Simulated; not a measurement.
# MoS: from a guess to a relaxed structure, part 2 of 2

The task: take a trial cell of MoS to zero force and stress.

DFT PBE, scalar-relativistic, plane waves, PAW. The steps go on from the part before.

**4. Full relaxation**

The end of the coarse run is made exact in the group found at a tolerance of 0.06 Å and reduced to its primitive cell. The moments had died out, so spin is switched off.

File input.yaml:

```yaml
crystal:
  lattice:
    - [3.0033422856, 0.0, 0.0]
    - [0.0, 3.0033422856, 0.0]
    - [0.0, 0.0, 3.0033422856]
  atoms:
    - { symbol: Mo, position: [0.5, 0.5, 0.5] }
    - { symbol: S, position: [0.0, 0.0, 0.0] }
basis:
  ecutwfc: 420
kpoints:
  mp_grid: { grid: [18, 18, 18] }
hamiltonian:
  xc: pbe
scf:
  occupations: { method: gaussian, width: 0.1 }
output:
  forces: true
  stress: true
  eigenvalues: true
  write_density: true
  write_potential: true
  elf: true
  volumetric_format: npy
relax:
  adjacent_minimum: "off"
  f_tol: 0.01
  max_steps: 80
  cell: { stress_tol: 0.05 }
```

Started as:

```bash
$ dft run input.yaml --threads 1 --pin off --max-ram 2560MiB --backend cpu --events-out ev --progress --plain --runs-dir out
```

What it wrote:

```text
Warning: RAYON_NUM_THREADS=1 ignored (pool sized by the plan → 1); use --threads N
Engine: dft, x86_64-unknown-linux-gnu
Pseudopotentials: kind: paw
Pseudopotential: Mo, paw, valence charge 14, recommended cutoff 420 eV (normal), Mo.paw
Pseudopotential: S, paw, valence charge 6, recommended cutoff 420 eV (normal), S.paw
Functional definition: PBE
  parameter kappa = 0.804
  parameter beta = 0.06672455060314922
  exchange = pbe_x(kappa = kappa, mu = beta*pi^2/3)
  correlation = pbe_c(beta = beta)
Crystal: 2 atoms, lattice volume = 27.090 Å³
Basis set: ecut = 420 eV, 515 PW (Γ), exchange–correlation on 48×48×48 points (8 copies of the dense FFT grid, shifted against one another)
Bands: 14, of which v1, the nominal top of the filled ones, is band 10 counted from 1 (9 counted from 0)
Symmetry: 48 space group operations
Space group: Pm-3m (ITA 221), of the structure as read, at distance tolerance 3.0e-5 Å
k-points: 220 of 5832
Non-local potential: Mo, projectors of the file, l = 0: 3, l = 1: 2, l = 2: 2, l = 3: 1
Non-local potential: S, projectors of the file, l = 0: 2, l = 1: 2, l = 2: 2
PAW form: soft (Blöchl's): semilocal exchange-correlation on the pseudo side does not see the compensation charge
PAW one-centre angular grid: Mo, 590 points (default); XC on 64 Gauss nodes
PAW one-centre angular grid: S, 110 points (default); XC on 64 Gauss nodes
Initial density: superposition of atomic densities (neutral atoms: chi_scale 0, normalization atom), corrected by the library's trained network
Initial wavefunctions: pseudopotential atomic-orbital guess
Functional: x = pbe(κ = 0.804, μ = 0.2195149727645171), c = pbe(β = 0.06672455060314922)
SCF iter   1: F=—  HF=-5858.392484 eV  |F-HF|=—  |Δ(HF+E_count)|=         —  Δρ=6.74e-3  dr2=3.38e-3  ethr=1.77e-3  ⟨swp⟩=5.1  Hψ=16964  notcnv=0
preconditioner: auto → none  [metal: Δε(μ)=0.018 eV  Ē_g=8.922 eV  σ=0.100 eV  W_gap=0.10  n_scr=6 (ndim 8)  ℏωp=24.7 eV  f_vac=0.000  D(μ)=1.14/eV (n_scr^D=6)  sad-step TF]
SCF iter   2: F=—  HF=-5858.392112 eV  |F-HF|=—  |Δ(HF+E_count)|=   3.72e-4  Δρ=3.78e-3  dr2=1.20e-3  ethr=1.69e-5  ⟨swp⟩=1.2  Hψ=4938  notcnv=0
SCF iter   3: F=—  HF=-5858.392501 eV  |F-HF|=—  |Δ(HF+E_count)|=   3.89e-4  Δρ=3.35e-4  dr2=2.37e-5  ethr=6.00e-6  ⟨swp⟩=2.0  Hψ=4245  notcnv=0
SCF iter   4: F=—  HF=-5858.392473 eV  |F-HF|=—  |Δ(HF+E_count)|=   2.85e-5  Δρ=1.07e-4  dr2=1.86e-6  ethr=1.18e-7  ⟨swp⟩=2.0  Hψ=4181  notcnv=0
iter 5 did not close the SCF: its close was put off for the readings that it lacked (scf_convergence_deferred on its scf_iter line)
SCF iter   5: F=-5858.392474 eV  HF=-5858.392474 eV  |F-HF|=4.06e-8  |Δ(HF+E_count)|=   1.05e-6  Δρ=1.83e-5  dr2=6.33e-8  ethr=9.32e-9  ⟨swp⟩=2.2  Hψ=4152  notcnv=0
SCF iter   6: F=-5858.392474 eV  HF=-5858.392474 eV  |F-HF|=6.34e-9  |Δ(HF+E_count)|=   1.07e-8  Δρ=6.79e-6  dr2=8.63e-9  ethr=3.16e-10  ⟨swp⟩=5.6  Hψ=16288  notcnv=0
SCF 1 converged in 6 iterations: F = -5858.392474 eV  dr2 = 8.63e-9
relax step   1: F+E_penalty+E_count = -5858.39247392 eV  Δ(F+E_penalty+E_count) = +0.000e0 eV  max|allowed force component| = 3.974e-29 eV/Å  Δτ_max = 0.0000 Å  P = +0.306 GPa  Ω = 27.090 Å³  (6 SCF iters, dr2 threshold 1.00e-7 eV, accepted)
Crystal: 2 atoms, lattice volume = 27.142 Å³
Initial density: handed on by an earlier stage of this run
Initial wavefunctions: those handed on with the density
iter 1 solved again at ethr=6.74e-9 eV; its pass at ethr=3.10e-3 eV (dr2=1.35e-6 eV) is discarded
SCF iter   1: F=—  HF=-5858.392523 eV  |F-HF|=—  |Δ(HF+E_count)|=         —  Δρ=7.96e-5  dr2=1.29e-6  ethr=6.74e-9  ⟨swp⟩=2.4  Hψ=19517  notcnv=0
preconditioner: auto → none  [metal: Δε(μ)=0.017 eV  Ē_g=8.908 eV  σ=0.100 eV  W_gap=0.09  n_scr=6 (ndim 8)  ℏωp=24.7 eV  f_vac=0.000  D(μ)=1.15/eV (n_scr^D=6)]
SCF iter   2: F=—  HF=-5858.392495 eV  |F-HF|=—  |Δ(HF+E_count)|=   2.75e-5  Δρ=4.08e-5  dr2=2.65e-7  ethr=6.44e-9  ⟨swp⟩=1.0  Hψ=3080  notcnv=0
iter 3 did not close the SCF: its close was put off for the readings that it lacked (scf_convergence_deferred on its scf_iter line)
SCF iter   3: F=-5858.392495 eV  HF=-5858.392495 eV  |F-HF|=4.59e-9  |Δ(HF+E_count)|=   3.43e-8  Δρ=3.82e-6  dr2=5.48e-9  ethr=1.32e-9  ⟨swp⟩=1.1  Hψ=3220  notcnv=0
iter 4 did not close the SCF: its close was put off for the readings that it lacked (scf_convergence_deferred on its scf_iter line)
SCF iter   4: F=-5858.392495 eV  HF=-5858.392495 eV  |F-HF|=1.22e-10  |Δ(HF+E_count)|=   1.36e-9  Δρ=7.34e-7  dr2=1.67e-10  ethr=2.74e-11  ⟨swp⟩=2.5  Hψ=4548  notcnv=0
iter 5 did not close the SCF: its close was put off for the readings that it lacked (scf_convergence_deferred on its scf_iter line)
SCF iter   5: F=-5858.392495 eV  HF=-5858.392495 eV  |F-HF|=9.09e-12  |Δ(HF+E_count)|=  2.91e-11  Δρ=2.31e-7  dr2=1.20e-11  ethr=1.00e-12  ⟨swp⟩=1.9  Hψ=4065  notcnv=0
SCF iter   6: F=-5858.392495 eV  HF=-5858.392495 eV  |F-HF|=1.82e-12  |Δ(HF+E_count)|=  1.82e-12  Δρ=5.60e-8  dr2=9.11e-13  ethr=1.00e-12  ⟨swp⟩=4.0  Hψ=12579  notcnv=0
SCF 2 converged in 6 iterations: F = -5858.392495 eV  dr2 = 9.11e-13
relax step   2: F+E_penalty+E_count = -5858.39249524 eV  Δ(F+E_penalty+E_count) = -2.132e-5 eV  max|allowed force component| = 8.973e-30 eV/Å  Δτ_max = 0.0000 Å  P = -0.103 GPa  Ω = 27.142 Å³  energy of the carried Pulay correction = -1.114e-5 eV  (6 SCF iters, dr2 threshold 2.00e-7 eV, accepted)
Crystal: 2 atoms, lattice volume = 27.129 Å³
iter 1 solved again at ethr=3.81e-10 eV; its pass at ethr=3.10e-3 eV (dr2=7.63e-8 eV) is discarded
SCF iter   1: F=—  HF=-5858.392530 eV  |F-HF|=—  |Δ(HF+E_count)|=         —  Δρ=2.01e-5  dr2=6.94e-8  ethr=3.81e-10  ⟨swp⟩=2.9  Hψ=19990  notcnv=0
preconditioner: auto → none  [metal: Δε(μ)=0.017 eV  Ē_g=8.912 eV  σ=0.100 eV  W_gap=0.10  n_scr=6 (ndim 8)  ℏωp=24.7 eV  f_vac=0.000  D(μ)=1.15/eV (n_scr^D=6)]
iter 2 did not close the SCF: its close was put off for the readings that it lacked (scf_convergence_deferred on its scf_iter line)
SCF iter   2: F=-5858.392502 eV  HF=-5858.392502 eV  |F-HF|=4.38e-9  |Δ(HF+E_count)|=   2.76e-5  Δρ=1.06e-5  dr2=1.82e-8  ethr=3.47e-10  ⟨swp⟩=1.0  Hψ=3080  notcnv=0
iter 3 did not close the SCF: its close was put off for the readings that it lacked (scf_convergence_deferred on its scf_iter line)
SCF iter   3: F=-5858.392502 eV  HF=-5858.392502 eV  |F-HF|=4.73e-11  |Δ(HF+E_count)|=   1.94e-9  Δρ=7.34e-7  dr2=9.36e-11  ethr=9.12e-11  ⟨swp⟩=2.1  Hψ=4060  notcnv=0
iter 4 did not close the SCF: its close was put off for the readings that it lacked (scf_convergence_deferred on its scf_iter line)
SCF iter   4: F=-5858.392502 eV  HF=-5858.392502 eV  |F-HF|=1.82e-12  |Δ(HF+E_count)|=  2.00e-11  Δρ=2.58e-7  dr2=7.70e-12  ethr=1.00e-12  ⟨swp⟩=2.2  Hψ=5025  notcnv=0
iter 5 did not close the SCF: its close was put off for the readings that it lacked (scf_convergence_deferred on its scf_iter line)
SCF iter   5: F=-5858.392502 eV  HF=-5858.392502 eV  |F-HF|=1.82e-12  |Δ(HF+E_count)|=  2.73e-12  Δρ=4.28e-8  dr2=3.80e-13  ethr=1.00e-12  ⟨swp⟩=1.0  Hψ=3080  notcnv=0
SCF iter   6: F=-5858.392502 eV  HF=-5858.392502 eV  |F-HF|=9.09e-13  |Δ(HF+E_count)|=    0.00e0  Δρ=7.12e-9  dr2=1.03e-14  ethr=1.00e-12  ⟨swp⟩=3.0  Hψ=10694  notcnv=0
SCF 3 converged in 6 iterations: F = -5858.392502 eV  dr2 = 1.03e-14
relax step   3: F+E_penalty+E_count = -5858.39250228 eV  Δ(F+E_penalty+E_count) = -7.040e-6 eV  max|allowed force component| = 1.196e-29 eV/Å  Δτ_max = 0.0000 Å  P = -0.000 GPa  Ω = 27.129 Å³  energy of the carried Pulay correction = -8.322e-6 eV  (6 SCF iters, accepted)
Initial wavefunctions: pseudopotential atomic-orbital guess (no wavefunctions were taken with the density)
iter 1 solved again at ethr=5.38e-8 eV; its pass at ethr=3.10e-3 eV (dr2=1.08e-5 eV) is discarded
SCF iter   1: F=—  HF=-5858.392539 eV  |F-HF|=—  |Δ(HF+E_count)|=         —  Δρ=3.24e-6  dr2=6.26e-10  ethr=5.38e-8  ⟨swp⟩=3.1  Hψ=25730  notcnv=0
eigensolver tolerance schedule: the retry pair's looser diagonalisation over-reported the residual by 17183.20 of it (diagonalisation noise at 0.42 of the residual, at the tolerance the schedule requests for it); recorded, not acted on — ethr = c·dr2/N_el stays at c = 1.0e-1
preconditioner: auto → none  [metal: Δε(μ)=0.017 eV  Ē_g=8.911 eV  σ=0.100 eV  W_gap=0.10  n_scr=6 (ndim 8)  ℏωp=24.7 eV  f_vac=0.000  D(μ)=1.15/eV (n_scr^D=6)]
SCF iter   2: F=—  HF=-5858.392512 eV  |F-HF|=—  |Δ(HF+E_count)|=   2.70e-5  Δρ=1.27e-6  dr2=1.19e-10  ethr=3.13e-12  ⟨swp⟩=3.2  Hψ=6730  notcnv=0
SCF iter   3: F=—  HF=-5858.392512 eV  |F-HF|=—  |Δ(HF+E_count)|=  3.09e-11  Δρ=6.82e-7  dr2=2.83e-11  ethr=1.00e-12  ⟨swp⟩=1.0  Hψ=3080  notcnv=0
iter 4 did not close the SCF: its close was put off for the readings that it lacked (scf_convergence_deferred on its scf_iter line)
SCF iter   4: F=-5858.392512 eV  HF=-5858.392512 eV  |F-HF|=1.82e-12  |Δ(HF+E_count)|=  2.36e-11  Δρ=5.96e-8  dr2=2.16e-13  ethr=1.00e-12  ⟨swp⟩=1.0  Hψ=3080  notcnv=0
iter 5 did not close the SCF: its close was put off for the readings that it lacked (scf_convergence_deferred on its scf_iter line)
SCF iter   5: F=-5858.392512 eV  HF=-5858.392512 eV  |F-HF|=0.00e0  |Δ(HF+E_count)|=  1.82e-12  Δρ=9.22e-9  dr2=2.89e-14  ethr=1.00e-12  ⟨swp⟩=1.0  Hψ=3080  notcnv=0
iter 6 did not close the SCF: its close was put off for the readings that it lacked (scf_convergence_deferred on its scf_iter line)
SCF iter   6: F=-5858.392512 eV  HF=-5858.392512 eV  |F-HF|=1.82e-12  |Δ(HF+E_count)|=  1.82e-12  Δρ=1.61e-9  dr2=2.80e-16  ethr=1.00e-12  ⟨swp⟩=1.0  Hψ=3080  notcnv=0
iter 7 did not close the SCF: its close was put off for the readings that it lacked (scf_convergence_deferred on its scf_iter line)
SCF iter   7: F=-5858.392512 eV  HF=-5858.392512 eV  |F-HF|=0.00e0  |Δ(HF+E_count)|=  1.82e-12  Δρ=6.79e-10  dr2=2.10e-16  ethr=1.00e-12  ⟨swp⟩=1.0  Hψ=3080  notcnv=0
SCF iter   8: F=-5858.392512 eV  HF=-5858.392512 eV  |F-HF|=9.09e-13  |Δ(HF+E_count)|=    0.00e0  Δρ=2.18e-10  dr2=2.14e-17  ethr=1.00e-12  ⟨swp⟩=1.9  Hψ=7696  notcnv=0
SCF 4 converged in 8 iterations: F = -5858.392512 eV  dr2 = 2.14e-17
relax step   4: F+E_penalty+E_count = -5858.39251163 eV  Δ(F+E_penalty+E_count) = -9.352e-6 eV  max|allowed force component| = 3.254e-30 eV/Å  Δτ_max = 0.0000 Å  P = -0.000 GPa  Ω = 27.129 Å³  stress off target by 3.11e-4 GPa  SCF on the basis re-selected at this cell (its energy is not comparable with the rows above)  (8 SCF iters)
basis re-selected at this cell: Δ(F+E_penalty+E_count) = -9.352e-6 eV, ΔP = -0.000 GPa vs the last step (what re-selecting the basis moved, of the pressure what is left beyond the Pulay correction that the steps carried, after the strain that the cell walked since its last selection, with what the two solves' SCF thresholds leave and, on support functions, any second-order correction that the steps lacked; it is no measure of the basis error at this ecutwfc). This SCF's stress stands 3.11e-4 GPa from its target on what of the cell is left free (relax.cell.stress_tol is 5.00e-2 GPa) and its largest allowed force component is 3.25e-30 eV/Å (relax.f_tol is 1.00e-2 eV/Å): within both
SCF converged after 8 iterations
Free energy (F): -5858.392512 eV
Harris-Foulkes:  -5858.392512 eV  (|F-HF|=9.09e-13)
Internal energy: -5858.386775 eV  (E = F + TS)
E sigma→0 (E₀):  -5858.389643 eV
Entropy (-TS):   -0.005737 eV (-2.868 meV/atom)
Fermi energy:    18.883093 eV
--- Per-component energies (eV) ---
  E_band       = -27.042173
  E_kinetic    = 553.854089
  E_local      = -915.021288  (includes V_loc(G=0)·N_el)
  E_nonlocal   = 171.954033
  E_hartree    = 315.462968
  E_xc         = -282.538298
  E_vxc        = -319.298812  (∫ρ·V_xc dr)
  E_paw        = -3802.015460  (= ΣΔE_a)
  E_vpaw       = -149.456177  (= ΣTr[D̂ρ^β])
  E_aug_tail   = 0.000045  (compensation charges beyond the density's cutoff)
  E_ewald      = -1900.082864
  E_smearing   = -0.005737  (= −TS)
  E_closure    = -0.000000  (closes the sum)
  Σ components = -5858.392512   (vs F -5858.392512, Δ=0.00e0)
--- Forces (eV/Å), atoms counted from 1 ---
  atom   1  Mo    -0.00000000    -0.00000000     0.00000000
  atom   2  S      0.00000000     0.00000000    -0.00000000
  max |Σ_I F_I| component: 6.11e-30 eV/Å
--- Stress (GPa, compression-positive) ---
       -0.000311       0.000000       0.000000
        0.000000      -0.000311      -0.000000
        0.000000      -0.000000      -0.000311
  P = ⅓ Tr σ = -0.0003 GPa (-0.003 kbar)
--- Band table (eV; the first three rows and the last of 220) ---
  k-point 0: bands = ["-42.3801", "-16.3045", "-16.3045", "-16.3045", "2.0386", "14.7163", "14.7163", "16.4615", "16.4615", "16.4615", "19.6527", "19.6527", "19.6527", "23.2083"]
  k-point 1: bands = ["-42.3789", "-16.3190", "-16.3031", "-16.3031", "2.0840", "14.5393", "14.7447", "16.3725", "16.3725", "16.5241", "19.6669", "19.7608", "19.7608", "23.3932"]
  k-point 2: bands = ["-42.3755", "-16.3607", "-16.2993", "-16.2993", "2.2179", "14.0336", "14.8281", "16.1404", "16.1404", "16.7526", "19.7081", "20.0523", "20.0523", "23.8577"]
  k-point 219: bands = ["-42.2654", "-16.6229", "-16.6229", "-16.6229", "6.2714", "10.5516", "10.5516", "10.5516", "21.7400", "21.7400", "22.0761", "22.0761", "22.0761", "23.7627"]
--- Relaxed structure (3 steps of the walk, 3 accepted, 1 SCFs on fresh bases) ---
  F+E_penalty+E_count = -5858.39251163 eV   max|allowed force component| = 3.254e-30 eV/Å   (the final SCF, on the basis selected at the relaxed cell)
  cell:  # Å, volume = 27.1289 Å³
    - [3.0047652149746025, 1.9710689274588113e-34, -3.209883240645393e-35]
    - [2.131563089491081e-34, 3.0047652149746025, 0.0]
    - [-3.209883240645393e-35, 0.0, 3.0047652149746025]
  atoms:
    - { symbol: Mo, position: [0.5, 0.5, 0.5] }
    - { symbol: S, position: [-6.6798148019436224e-37, 3.9661400383126725e-37, 4.1748842513286744e-38] }
```

It took 45 s on 1 thread of Intel Xeon at 2.50GHz (Skylake/Cascade Lake), shared host; peak memory 0.41 GiB.

The steps of the relaxation:

```
step  energy from step 1 (eV/cell)  largest force component (eV/Å)  pressure (GPa)  volume (Å³)
   1                        0.0000                          0.0000            0.31        27.09
   2                        0.0000                          0.0000           -0.10        27.14
   3                        0.0000                          0.0000            0.00        27.13
   4                        0.0000                          0.0000            0.00        27.13
```

Step 1 is the start. Step 4 repeats the geometry before it on a plane-wave basis chosen anew for that cell, so its energy need not be comparable with the rows above.

|  | before | after | change |
| --- | --- | --- | --- |
| a (Å) | 3.003 | 3.005 | 0.0 % |
| b (Å) | 3.003 | 3.005 | 0.0 % |
| c (Å) | 3.003 | 3.005 | 0.0 % |
| volume (Å³/atom) | 13.55 | 13.56 | +0.1 % |
| shortest distance (Å) | 2.601 | 2.602 | 0.0 % |
| space group (0.01 Å) | Pm-3m | Pm-3m | same |

The run keeps the 48 symmetry operations of the start, so it could not have lowered the symmetry.

Density in a lattice plane of the grid's cell (edges 3.00 and 3.00 Å, at 0.000 of the third edge), which holds S.

Values in e/Å³, 12 rows by 12 columns:
```
0.48 0.80 1.07 0.86 0.49 0.27 0.20 0.27 0.49 0.86 1.07 0.80
1.02 1.07 1.00 0.71 0.42 0.26 0.20 0.26 0.42 0.71 1.00 1.07
0.92 0.86 0.71 0.50 0.34 0.25 0.22 0.25 0.34 0.50 0.71 0.86
0.52 0.49 0.42 0.34 0.28 0.25 0.24 0.25 0.28 0.34 0.42 0.49
0.27 0.27 0.26 0.25 0.25 0.26 0.26 0.26 0.25 0.25 0.26 0.27
0.19 0.20 0.20 0.22 0.24 0.26 0.27 0.26 0.24 0.22 0.20 0.20
0.27 0.27 0.26 0.25 0.25 0.26 0.26 0.26 0.25 0.25 0.26 0.27
0.52 0.49 0.42 0.34 0.28 0.25 0.24 0.25 0.28 0.34 0.42 0.49
0.92 0.86 0.71 0.50 0.34 0.25 0.22 0.25 0.34 0.50 0.71 0.86
1.02 1.07 1.00 0.71 0.42 0.26 0.20 0.26 0.42 0.71 1.00 1.07
0.48 0.80 1.07 0.86 0.49 0.27 0.20 0.27 0.49 0.86 1.07 0.80
0.00 0.48 1.02 0.92 0.52 0.27 0.19 0.27 0.52 0.92 1.02 0.48
```
Columns run along the first of these edges and rows up along the second, over one cell in 12 and 12 even steps from the bottom left corner. Atoms in the plane (fractional): S at (1.00, 0.00).

ELF in the same plane.

Ten even steps from ' ' (0.02) to '@' (0.81):
```
    ::==##@@@@%%##++--......--++##%%@@@@##==::  
::--==##%%@@@@%%##++--......--++##%%@@@@%%##==--
++**##%%@@@@@@%%##==--::..::--==##%%@@@@@@%%##**
%%%%@@@@@@@@@@%%**==--::..::--==**%%@@@@@@@@@@%%
@@@@@@@@@@@@%%##++==--::::::--==++##%%@@@@@@@@@@
%%%%%%%%%%##**++==------::------==++**##%%%%%%%%
**********++++====--------------====++++********
------------------------------------------------
......::::::::::------------------::::::::::....
..........::::::--------==--------::::::........
......::::::::::------------------::::::::::....
------------------------------------------------
**********++++====--------------====++++********
%%%%%%%%%%##**++==------::------==++**##%%%%%%%%
@@@@@@@@@@@@%%##++==--::::::--==++##%%@@@@@@@@@@
%%%%@@@@@@@@@@%%**==--::..::--==**%%@@@@@@@@@@%%
++**##%%@@@@@@%%##==--::..::--==##%%@@@@@@%%##**
::--==##%%@@@@%%##++--......--++##%%@@@@%%##==--
    ::==##@@@@%%##++--......--++##%%@@@@##==::  
    ..--**%%@@%%##++--......--++##%%@@%%**--..  
```
Columns run along the first of these edges and rows up along the second, over one cell in 24 and 20 even steps from the bottom left corner. Atoms in the plane (fractional): S at (1.00, 0.00).

Both are smooth fields of the valence electrons: close to the nuclei they are not physical.

Outside the cores ELF peaks at 0.83 in the shell around S, 0.8 Å from S.

**5. Changing settings: hubbard.sites [{species: Mo, l: d, u_eff: 3.0}], hubbard.double_counting fll, accuracy high, ecutwfc left out**

File input.yaml:

```yaml
crystal:
  lattice:
    - [3.004765215, 0.0, 0.0]
    - [0.0, 3.004765215, 0.0]
    - [0.0, 0.0, 3.004765215]
  atoms:
    - { symbol: Mo, position: [0.5, 0.5, 0.5] }
    - { symbol: S, position: [0.0, 0.0, 0.0] }
kpoints:
  mp_grid: { grid: [18, 18, 18] }
hamiltonian:
  xc: pbe
  hubbard: { sites: [{ species: Mo, l: d, u_eff: 3.0 }], double_counting: fll }
scf:
  occupations: { method: gaussian, width: 0.1 }
output:
  forces: true
  eigenvalues: true
  stress: true
accuracy: high
```

Started as:

```bash
$ dft run input.yaml --threads 1 --pin off --max-ram 2560MiB --backend cpu --events-out ev --progress --plain --runs-dir out
```

What it wrote, shortened:

```text
Warning: RAYON_NUM_THREADS=1 ignored (pool sized by the plan → 1); use --threads N
Mo: projections on atomic orbitals take those of the free atom [Ar 3d10] 4s2 4p6 4d5 5s1, of charge +0.00 (hamiltonian.pseudopotentials.projection_atoms); the dataset's partial waves leave at most 6.0e-6 of an orbital's norm unspanned inside its sphere
S: projections on atomic orbitals take those of the free atom [Ne] 3s2 3p4, of charge +0.00 (hamiltonian.pseudopotentials.projection_atoms); the dataset's partial waves leave at most 1.6e-7 of an orbital's norm unspanned inside its sphere
[...]
Pseudopotentials: kind: paw
Pseudopotential: Mo, paw, valence charge 14, recommended cutoff 420 eV (normal), Mo.paw
Pseudopotential: S, paw, valence charge 6, recommended cutoff 420 eV (normal), S.paw
Functional definition: PBE
[...]
Crystal: 2 atoms, lattice volume = 27.129 Å³
[...]
SCF iter   9: F=-5854.761004 eV  HF=-5854.761004 eV  |F-HF|=2.73e-12  |Δ(HF+E_count)|=  8.82e-11  Δρ=6.40e-8  dr2=1.60e-12  ethr=1.00e-12  ⟨swp⟩=4.1  Hψ=14369  notcnv=0
[...]
SCF converged after 9 iterations
Free energy (F): -5854.761004 eV
[...]
E sigma→0 (E₀):  -5854.758002 eV
Entropy (-TS):   -0.006003 eV (-3.002 meV/atom)
Fermi energy:    18.897134 eV
[...]
--- Forces (eV/Å), atoms counted from 1 ---
  atom   1  Mo     0.00000000    -0.00000000     0.00000000
  atom   2  S     -0.00000000     0.00000000    -0.00000000
[...]
--- Stress (GPa, compression-positive) ---
        0.627365       0.000000       0.000000
       -0.000000       0.627365       0.000000
        0.000000       0.000000       0.627365
  P = ⅓ Tr σ = 0.6274 GPa (6.274 kbar)
--- Band table (eV; the first three rows and the last of 220) ---
  k-point 0: bands = ["-42.3679", "-16.2932", "-16.2932", "-16.2932", "2.0402", "14.2749", "14.2749", "16.4628", "16.4628", "16.4628", "19.7633", "19.7633", "19.7633", "23.2201"]
[...]
Occupation matrices written to <dir>
```

Run time: 23 s. Hardware: 1 thread of Intel Xeon at 2.50GHz (Skylake/Cascade Lake), shared host; peak memory 0.42 GiB.

| run | ending | energy change | pressure (GPa) | gap (eV) | force (eV/Å) | cycles | time |
| --- | --- | --- | --- | --- | --- | --- | --- |
| step 4 | converged | 0 | 0.0 | 0.00 | 0.00 | - | 45 s |
| variant | converged | +1.82 eV/atom (Hubbard term changed: no physical gain or loss) | 0.6 | 0.00 | 0.00 | 9 | 23 s |

Changing the Hubbard U, double counting of the Hubbard term and accuracy level moves the energy by +1.82 eV/atom, and the pressure goes from 0.0 to 0.6 GPa. The U term adds an energy of its own, so the shift says nothing about which run is better.

**6. Outcome**

This closing draws on all 2 parts. Changes of volume or cell count from the first structure of part 1.

| quantity | value |
| --- | --- |
| symmetry at the end (tolerance 0.05 Å) | space group Pm-3m (No. 221) |
| conventional cell | a = 3.005 Å, b = 3.005 Å, c = 3.005 Å, α = 90.00°, β = 90.00°, γ = 90.00° |
| volume | 13.56 Å³/atom |
| energy over the elements | -0.15 eV/atom |
| gap on the mesh | none (metal) |

The space group Pm-3m (No. 221) is kept, and the volume per atom shrinks by 33.4 % from the first guess. It lies below the elements, which doesn't yet make it stable: competing phases were not computed in this session. No finished test with a distortion of lower symmetry is shown, so the end may be a saddle point. Other magnetic orders were not searched.
